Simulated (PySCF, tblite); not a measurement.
# C₅H₁₀AlBrSi: geometry, infrared bands and NMR shifts

What infrared bands and NMR shifts should C₅H₁₀AlBrSi (`C=C[C]1([AlH][Br])C[SiH2]C1`) show?

The runs use tblite 0.8.0 and PySCF 2.14.0, with density-fitted response routines of our own; the level of theory stands in each step. All values are computed, except where a source is named. Atoms count from 0, in the outputs and in this text.

## (1) The molecule as given

18 atoms, charge 0, multiplicity 1; geometry from: force field or distance geometry start.

Bonds of the start (Å): C0–C1 1.31, C1–C2 1.50, C2–Al3 2.02, Al3–Br4 2.35, C2–C5 1.51, C5–Si6 1.86, Si6–C7 1.86, C7–C2 1.49, C0–H8 1.07, C0–H9 1.11, C1–H10 1.10, Al3–H11 1.59, C5–H12 1.09, C5–H13 1.09, Si6–H14 1.45, Si6–H15 1.46, C7–H16 1.11, C7–H17 1.09.

## (2) Geometry optimisation with GFN2-xTB

Job settings and geometry (Å):

```
{"job": {"kind": "relax", "xc": "GFN2-xTB", "basis": "xTB"}, "charge": 0, "multiplicity": 1}
C     -1.845500    -1.370800    -0.362400
C     -1.497100    -0.157400    -0.006500
C     -0.111700     0.381200    -0.215500
Al    -0.246800     2.386700    -0.067700
Br     1.536000     3.736200     0.671100
C      0.479900     0.093700    -1.577300
Si     1.606400    -1.172600    -0.806700
C      0.895100    -0.273100     0.658600
H     -1.239900    -2.103100    -0.847600
H     -2.896900    -1.663100    -0.141100
H     -2.246300     0.476200     0.497600
H     -1.557800     3.048500    -0.679100
H      1.067600     0.947200    -1.911400
H     -0.248700    -0.326700    -2.267800
H      1.138200    -2.522300    -1.048400
H      3.031800    -0.927800    -0.985500
H      0.507500    -0.955500     1.440800
H      1.619300     0.409100     1.107800
```

Launch:

```
$ OMP_NUM_THREADS=1 python probes_run.py task.json out
```

The driver reads the jobs from task.json and runs them one after another.

The program printed:

```text
step      E/eV     max force
  0    -616.55110    2.967
  1    -616.80143    0.924
  2    -616.89008    0.627
  3    -616.95071    0.788
  4    -616.98069    0.560
  5    -617.01103    0.457
  6    -617.02395    0.337
  7    -617.03591    0.229
  8    -617.04197    0.191
  9    -617.04597    0.165
 10    -617.04903    0.150
 11    -617.05219    0.128
 12    -617.05551    0.136
 13    -617.05845    0.121
 14    -617.06088    0.131
 15    -617.06316    0.134
 16    -617.06529    0.125
 17    -617.06716    0.108
 18    -617.06870    0.103
 19    -617.06992    0.100
 20    -617.07104    0.100
 21    -617.07231    0.094
 22    -617.07397    0.132
 23    -617.07628    0.147
 24    -617.07920    0.145
 25    -617.08215    0.125
 26    -617.08477    0.134
 27    -617.08721    0.128
 28    -617.08963    0.125
 29    -617.09216    0.136
 30    -617.09472    0.101
 31    -617.09727    0.121
 32    -617.10004    0.142
 33    -617.10337    0.145
 34    -617.10706    0.147
 35    -617.11071    0.147
 36    -617.11416    0.139
 37    -617.11733    0.136
 38    -617.12032    0.163
 39    -617.12278    0.189
 40    -617.12499    0.133
 41    -617.12715    0.120
 42    -617.12975    0.103
 43    -617.13081    0.092
 44    -617.13233    0.066
 45    -617.13307    0.066
 46    -617.13394    0.062
 47    -617.13480    0.064
 48    -617.13583    0.083
 49    -617.13685    0.095
 50    -617.13768    0.070
 51    -617.13815    0.044
 52    -617.13842    0.032
 53    -617.13869    0.049
 54    -617.13903    0.057
 55    -617.13946    0.060
 56    -617.13989    0.064
 57    -617.14029    0.052
 58    -617.14063    0.039
 59    -617.14086    0.028
 60    -617.14101    0.029
 61    -617.14115    0.034
 62    -617.14136    0.043
 63    -617.14169    0.054
 64    -617.14211    0.052
 65    -617.14249    0.058
 66    -617.14284    0.057
 67    -617.14328    0.067
 68    -617.14389    0.073
 69    -617.14460    0.064
 70    -617.14531    0.069
 71    -617.14599    0.064
 72    -617.14669    0.090
 73    -617.14767    0.091
 74    -617.14880    0.071
 75    -617.14964    0.056
 76    -617.15009    0.056
 77    -617.15077    0.067
 78    -617.15147    0.077
 79    -617.15255    0.066
 80    -617.15385    0.090
 81    -617.15512    0.076
 82    -617.15583    0.062
 83    -617.15631    0.054
 84    -617.15671    0.052
 85    -617.15761    0.057
 86    -617.15840    0.081
 87    -617.15928    0.096
 88    -617.15997    0.075
 89    -617.16066    0.052
 90    -617.16127    0.056
 91    -617.16166    0.043
 92    -617.16183    0.042
 93    -617.16204    0.036
 94    -617.16232    0.045
 95    -617.16300    0.066
 96    -617.16395    0.094
 97    -617.16529    0.098
 98    -617.16667    0.083
 99    -617.16801    0.091
100    -617.16950    0.098
101    -617.17035    0.160
102    -617.17300    0.148
103    -617.17522    0.125
104    -617.17746    0.091
105    -617.17787    0.059
106    -617.17830    0.044
107    -617.17884    0.054
108    -617.17935    0.091
109    -617.18030    0.081
110    -617.18231    0.122
111    -617.18406    0.129
112    -617.18581    0.111
113    -617.18729    0.104
114    -617.18355    0.331
115    -617.18908    0.064
116    -617.18980    0.065
117    -617.19084    0.196
118    -617.19209    0.058
119    -617.19268    0.051
120    -617.19380    0.083
121    -617.19411    0.046
122    -617.19462    0.035
123    -617.19529    0.065
124    -617.19624    0.111
125    -617.19742    0.173
126    -617.19623    0.361
127    -617.20080    0.143
128    -617.20301    0.104
129    -617.20502    0.193
130    -617.20592    0.177
131    -617.20793    0.169
132    -617.20960    0.170
133    -617.21134    0.124
134    -617.21404    0.206
135    -617.21549    0.111
136    -617.21670    0.167
137    -617.21865    0.198
138    -617.22178    0.126
139    -617.22545    0.346
140    -617.23079    0.221
141    -617.23592    0.126
142    -617.23910    0.311
143    -617.24194    0.100
144    -617.24316    0.126
145    -617.24491    0.161
146    -617.24710    0.120
147    -617.24976    0.086
148    -617.25118    0.104
149    -617.25327    0.108
150    -617.25567    0.103
151    -617.25811    0.124
152    -617.26047    0.099
153    -617.26188    0.103
154    -617.26315    0.106
155    -617.26459    0.093
156    -617.26598    0.088
157    -617.26682    0.044
158    -617.26733    0.053
159    -617.26772    0.057
160    -617.26838    0.062
161    -617.26948    0.054
162    -617.27036    0.057
163    -617.27108    0.075
164    -617.27209    0.084
165    -617.27306    0.084
166    -617.27389    0.079
167    -617.27451    0.056
168    -617.27515    0.062
169    -617.27591    0.080
170    -617.27672    0.108
171    -617.27747    0.092
172    -617.27826    0.071
173    -617.27907    0.058
174    -617.28020    0.098
175    -617.28134    0.109
176    -617.28256    0.088
177    -617.28349    0.149
178    -617.28458    0.090
179    -617.28527    0.068
180    -617.28588    0.077
181    -617.28655    0.090
182    -617.28739    0.052
183    -617.28772    0.059
184    -617.28797    0.026
185    -617.28809    0.020
186    -617.28823    0.027
187    -617.28831    0.024
188    -617.28840    0.022
189    -617.28848    0.025
190    -617.28857    0.020
191    -617.28867    0.022
192    -617.28879    0.026
193    -617.28895    0.038
194    -617.28917    0.046
195    -617.28941    0.048
196    -617.28964    0.040
197    -617.28985    0.031
198    -617.29000    0.034
199    -617.29025    0.039
200    -617.29049    0.033
201    -617.29084    0.025
202    -617.29103    0.042
203    -617.29135    0.038
204    -617.29171    0.042
205    -617.29216    0.061
206    -617.29254    0.055
207    -617.29298    0.051
208    -617.29338    0.035
209    -617.29364    0.025
210    -617.29380    0.025
211    -617.29395    0.023
212    -617.29408    0.024
213    -617.29417    0.019
214    -617.29423    0.016
215    -617.29429    0.016
216    -617.29436    0.016
217    -617.29441    0.014
218    -617.29445    0.011
219    -617.29447    0.009
```

Step by step: (not every step is listed)

```tsv
step	energy from step 0 (eV)	largest force (eV/Å)
0	0.0000	2.9668
1	-0.2503	0.9239
2	-0.3390	0.6271
3	-0.3996	0.7877
4	-0.4296	0.5598
5	-0.4599	0.4572
6	-0.4728	0.3366
7	-0.4848	0.2287
8	-0.4909	0.1909
28	-0.5385	0.1252
48	-0.5847	0.0828
68	-0.5928	0.0728
88	-0.6089	0.0753
108	-0.6282	0.0908
128	-0.6519	0.1042
148	-0.7001	0.1041
168	-0.7241	0.0618
188	-0.7373	0.0218
208	-0.7423	0.0352
214	-0.7431	0.0156
215	-0.7432	0.0158
216	-0.7433	0.0155
217	-0.7433	0.0143
218	-0.7433	0.0114
219	-0.7434	0.0087
```

Distances of close pairs at the start and the end, largest changes first:

```tsv
bond	before (Å)	after (Å)	change (Å)
Al3–Br4	2.355	2.261	-0.094
C2–C7	1.485	1.553	+0.068
Al3–H11	1.591	1.532	-0.059
C2–C5	1.512	1.566	+0.054
Si6–C7	1.861	1.909	+0.049
C5–Si6	1.862	1.910	+0.048
C0–H9	1.113	1.076	-0.038
C1–H10	1.103	1.083	-0.020
```

The end geometry stands in the next job.

## (3) Harmonic vibrations with GFN2-xTB

Job settings and geometry (Å):

```
{"job": {"kind": "ir", "xc": "GFN2-xTB", "basis": "xTB"}, "charge": 0, "multiplicity": 1}
C     -2.339687    -0.358921    -0.708502
C     -1.277067    -0.538346     0.068709
C      0.000674     0.184584    -0.158095
Al    -0.648479     2.091601    -0.287766
Br     0.794648     3.784754    -0.692244
C      0.716812    -0.268258    -1.475615
Si     1.940184    -1.328801    -0.463172
C      1.121187    -0.204512     0.844753
H     -2.284292     0.304504    -1.566953
H     -3.267173    -0.886013    -0.569798
H     -1.337216    -1.205009     0.920487
H     -2.112015     2.486046    -0.063590
H      1.207136     0.570258    -1.981976
H      0.053578    -0.747024    -2.194429
H      1.557850    -2.738315    -0.371710
H      3.368503    -1.163493    -0.723527
H      0.751259    -0.631363     1.776350
H      1.745339     0.654625     1.105902
```

The program printed:

```text
mode    cm-1     km/mol
  1      28.5      0.66
  2      42.6      1.90
  3      83.3      1.22
  4      90.0      2.15
  5     111.0      4.73
  6     154.9     11.08
  7     246.9      4.52
  8     289.3     20.70
  9     354.1      5.81
 10     410.2     65.53
 11     422.5     27.81
 12     440.7      6.76
 13     455.7     18.52
 14     495.3     11.22
 15     588.8     54.84
 16     612.5    124.29
 17     623.2    297.70
 18     676.9     72.00
 19     703.8      8.42
 20     721.2    101.67
 21     754.1    192.66
 22     777.3    171.46
 23     822.4     46.36
 24     848.1     15.70
 25     880.2      8.55
 26     966.9      6.54
 27     992.4      8.95
 28    1028.3      3.60
 29    1029.9      4.12
 30    1081.0      1.46
 31    1166.4      5.01
 32    1188.0     25.73
 33    1212.4     10.06
 34    1280.3      2.95
 35    1391.0      3.41
 36    1456.3      1.24
 37    1468.7      1.74
 38    1653.5     26.50
 39    1837.2    322.56
 40    2263.3    384.18
 41    2278.6    294.65
 42    2904.4     37.69
 43    2933.7     42.42
 44    2984.5     16.67
 45    2986.2     59.55
 46    2990.1     20.68
 47    3033.9     53.00
 48    3124.3     35.99
```

Which atoms move in the most intense modes:

```tsv
cm⁻¹	km/mol	atoms
612	124.3	H15 35 %, H14 34 %
623	297.7	H11 72 %
721	101.7	Si6 23 %, C5 20 %, C7 17 %, H16 14 %
754	192.7	H14 43 %, H15 24 %
777	171.5	H15 20 %, C5 10 %
1837	322.6	H11 96 %
2263	384.2	H14 95 %
2279	294.6	H15 95 %
```

## (4) Shielding tensors: PBE0/pcSseg-1

The job, as its differences from that of step 3:

```diff
@@ -1,2 +1,2 @@
-{"job": {"kind": "ir", "xc": "GFN2-xTB", "basis": "xTB"}, "charge": 0, "multiplicity": 1}
+{"job": {"kind": "nmr", "xc": "PBE0", "basis": "pcSseg-1"}, "charge": 0, "multiplicity": 1}
 C     -2.339687    -0.358921    -0.708502
```

Method: GIAO PBE0/pcSseg-1 NMR shielding, non-relativistic, gas phase.

The program printed:

```text
coarse grid: 70720 points
cycle   1  E = -3301.4690426113  dE = -4.304e-01  |g| = 8.103e-01  |ddm| = 3.986e+00
cycle   2  E = -3301.4415252880  dE =  2.752e-02  |g| = 6.475e-01  |ddm| = 1.129e+00
cycle   3  E = -3301.5261387505  dE = -8.461e-02  |g| = 2.299e-01  |ddm| = 9.083e-01
cycle   4  E = -3301.5393455311  dE = -1.321e-02  |g| = 6.485e-02  |ddm| = 2.965e-01
cycle   5  E = -3301.5403166078  dE = -9.711e-04  |g| = 2.156e-02  |ddm| = 7.700e-02
cycle   6  E = -3301.5404225177  dE = -1.059e-04  |g| = 4.561e-03  |ddm| = 1.866e-02
cycle   7  E = -3301.5404274799  dE = -4.962e-06  |g| = 1.258e-03  |ddm| = 5.659e-03
final grid: 146656 points
cycle   8  E = -3301.5404349835  dE =  2.083e-07  |g| = 1.637e-03  |ddm| = 3.671e-03
cycle   9  E = -3301.5404341810  dE =  8.025e-07  |g| = 2.411e-03  |ddm| = 4.051e-03
cycle  10  E = -3301.5404356177  dE = -1.437e-06  |g| = 3.128e-04  |ddm| = 2.405e-03
cycle  11  E = -3301.5404356424  dE = -2.472e-08  |g| = 2.939e-05  |ddm| = 3.049e-04
cycle  12  E = -3301.5404356426  dE = -1.919e-10  |g| = 7.723e-06  |ddm| = 4.025e-05
converged SCF energy = -3301.5404356426

GIAO shielding tensors (ppm)
atom      isotropic    diamagn.    paramagn.     s11        s22        s33       span
  0 C       60.282     256.379    -196.097    -46.123     70.320    156.649    202.772
  1 C       24.665     256.198    -231.532    -95.120     33.047    136.069    231.189
  2 C      142.668     252.655    -109.987    129.845    145.982    152.177     22.332
  3 Al     343.128     795.889    -452.761    310.789    351.892    366.702     55.913
  4 Br    2518.274    3125.981    -607.706   2121.248   2581.231   2852.343    731.095
  5 C      156.464     251.310     -94.846    110.909    160.567    197.916     87.007
  6 Si     363.682     879.838    -516.157    308.771    352.299    429.975    121.204
  7 C      165.463     248.803     -83.340    136.869    162.492    197.029     60.159
  8 H       26.899      32.964      -6.065     22.211     26.479     32.008      9.798
  9 H       25.876      29.959      -4.083     23.199     25.323     29.107      5.908
 10 H       24.724      33.018      -8.295     21.800     24.191     28.181      6.382
 11 H       26.635      28.988      -2.354     22.273     25.900     31.731      9.457
 12 H       28.860      31.668      -2.808     25.264     29.423     31.894      6.630
 13 H       30.603      31.677      -1.074     27.724     28.332     35.752      8.028
 14 H       26.294      29.251      -2.957     23.876     24.200     30.806      6.930
 15 H       26.440      29.116      -2.676     23.526     23.811     31.981      8.455
 16 H       30.474      31.229      -0.755     27.061     27.559     36.801      9.740
 17 H       29.357      31.072      -1.715     25.057     29.759     33.255      8.198
```

Run time: 94 s. Hardware: 1 thread of Arm Neoverse N1, shared host; peak memory 1 GiB.

Shifts follow as δ = σ(reference) − σ, with reference shieldings (ppm) from runs at the same level and on the same kind of geometry: 1H TMS 31.72, 13C TMS 186.9, 29Si TMS 349.2, 27Al AlH4- 490.0, 79Br HBr 2622. The references are single molecules in the gas phase. Shifts against hydride references such as AlH4− lie on their own scale. Atoms listed in one row are averaged.

```tsv
atoms	environment	σ (ppm)	δ (ppm)
C1	alkene CH	24.7	162.3
C0	terminal =CH2 carbon	60.3	126.6
C2	allylic fully substituted sp3 carbon bonded to Al	142.7	44.3
C5, C7	sp3 CH2 bonded to Si	161.0	26.0
H10	hydrogen on an alkene CH	24.72	6.99
H9	hydrogen on a terminal =CH2 carbon	25.88	5.84
H14	hydrogen on a silicon bonded to 2 C, in a 4-membered ring	26.29	5.42
H15	hydrogen on a silicon bonded to 2 C, in a 4-membered ring	26.44	5.28
H11	hydrogen on an aluminium bonded to C, Br	26.63	5.08
H8	hydrogen on a terminal =CH2 carbon	26.90	4.82
H12, H17	hydrogen on an sp3 CH2 bonded to Si	29.11	2.61
H13, H16	hydrogen on an sp3 CH2 bonded to Si	30.54	1.18
Al3	aluminium bonded to C, Br, H	343.1	146.8
Br4	bromine bonded to Al	2518	104
Si6	silicon bonded to 2 C, 2 H, in a 4-membered ring	363.7	-14.5
```

The run also stored atomic charges by several schemes (e):

```tsv
atoms	Mulliken	IAO	Hirshfeld	ESP fit
C0	-0.17	-0.33	-0.11	-0.59
C1	-0.07	-0.13	-0.04	-0.11
C2	-0.74	-0.29	-0.11	0.23
Al3	0.95	0.78	0.48	0.58
Br4	-0.40	-0.29	-0.19	-0.27
C5, C7	-0.39	-0.52	-0.17	-0.37
Si6	0.64	0.75	0.35	0.44
```

Mayer bond orders: C0–C1 1.92, C1–C2 0.96, C2–Al3 0.75, Al3–Br4 0.96, C2–C5 0.94, C5–Si6 0.92, Si6–C7 0.93, C7–C2 0.98.

Ring of atoms C2, C5, Si6, C7: NICS(0) 1.9, NICS(1) -0.1, NICS(1)zz 6.8 ppm (means of both faces).

## (5) What came out

```
                                                               quantity                                               value
                              strongest single infrared mode (GFN2-xTB)                               2263 cm⁻¹, 384 km/mol
                                           zero-point energy (GFN2-xTB)                                       78.5 kcal/mol
13C shifts against TMS (PBE0/pcSseg-1, means over atoms taken as alike)                        162.3, 126.6, 44.3, 26.0 ppm
 1H shifts against TMS (PBE0/pcSseg-1, means over atoms taken as alike)  6.99, 5.84, 5.42, 5.28, 5.08, 4.82, 2.61, 1.18 ppm
                              27Al shifts against AlH4- (PBE0/pcSseg-1)                                           146.8 ppm
                                79Br shifts against HBr (PBE0/pcSseg-1)                                             104 ppm
                                29Si shifts against TMS (PBE0/pcSseg-1)                                           -14.5 ppm
```

In words: Over 219 steps the energy fell by 0.743 eV; of the close pairs, Al3–Br4 changed most, 2.355 to 2.261 Å. No mode is imaginary among the 48: a minimum at this level. The strongest single mode, at 2263 cm⁻¹, moves mainly H14. GFN2-xTB is a fitted tight-binding method: band positions and strengths are rough. Its intensities can rank the bands wrongly. C1 (alkene CH) lies farthest downfield among carbon, at 162.3 ppm; the olefinic region. H10 (hydrogen on an alkene CH) lies farthest downfield among hydrogen, at 6.99 ppm; olefinic region. At PBE0/pcSseg-1: Shielding is most anisotropic at Br4 (span 731 ppm, paramagnetic term -608 ppm). Spin-orbit coupling is left out, which matters for shieldings and couplings at and beside the heavy atoms.
